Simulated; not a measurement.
# ThS (rocksalt): a single-point run

Wanted: a converged single-point run for ThS (rocksalt), and a check of what comes out. The structure is shown as the input types it.

Computed with an electronic-structure code (DFT PBEsol, scalar-relativistic, plane waves, PAW, unless a step's input says otherwise).

4 further runs of the same task are left out: 4 set aside as unsound or not needed.

### 1 The structure to begin with

It takes space group Fm-3m (No. 225, cubic). The conventional cell has a = 5.651 Å, b = 5.651 Å, c = 5.651 Å, α = 90.00°, β = 90.00°, γ = 90.00°. Around Th (site symmetry m-3m) lie 6 S at 2.83 Å. S (site symmetry m-3m) is surrounded by 6 Th at 2.83 Å.

As a file:

```cif
data_structure
_symmetry_space_group_name_H-M 'Fm-3m'
_symmetry_Int_Tables_number 225
_cell_length_a 5.6514
_cell_length_b 5.6514
_cell_length_c 5.6514
_cell_angle_alpha 90.000
_cell_angle_beta 90.000
_cell_angle_gamma 90.000
_cell_volume 180.50
loop_
_atom_site_label
_atom_site_type_symbol
_atom_site_symmetry_multiplicity
_atom_site_Wyckoff_symbol
_atom_site_fract_x
_atom_site_fract_y
_atom_site_fract_z
_atom_site_occupancy
Th1 Th 4 b 0.50000 0.00000 0.00000 1
S1 S 4 a 0.00000 0.00000 0.00000 1
```

### 2 The run

The input, input.yaml:

```yaml
crystal:
  lattice:
    - [0.0, 2.8256976211, 2.8256976211]
    - [2.8256976211, 0.0, 2.8256976211]
    - [2.8256976211, 2.8256976211, 0.0]
  atoms:
    - { symbol: Th, position: [0.5, 0.5, 0.5] }
    - { symbol: S, position: [0.0, 0.0, 0.0] }
basis:
  ecutwfc: 420
  ecutrho_ratio: 0
kpoints:
  mp_grid: { grid: [10, 10, 10] }
hamiltonian:
  xc: pbesol
scf:
  occupations: { method: gaussian, width: 0.05 }
  max_iter: 100
output:
  forces: true
  stress: true
```

Run with:

```sh
> dft run input.yaml --threads 4 --pin off --max-ram 4096MiB --backend cpu --events-out ev --progress --plain --runs-dir out
```

**Question.** How will this run end, and is anything wrong with its input?

Nothing was computed: the input was turned down at the start. It says: «invalid value for `basis.ecutrho_ratio`: must be in [1, 1024]; got 0»

Look at the input: basis.ecutrho_ratio is 0. The number typed is not permitted for that setting.

Remedy: set basis.ecutrho_ratio to 4.
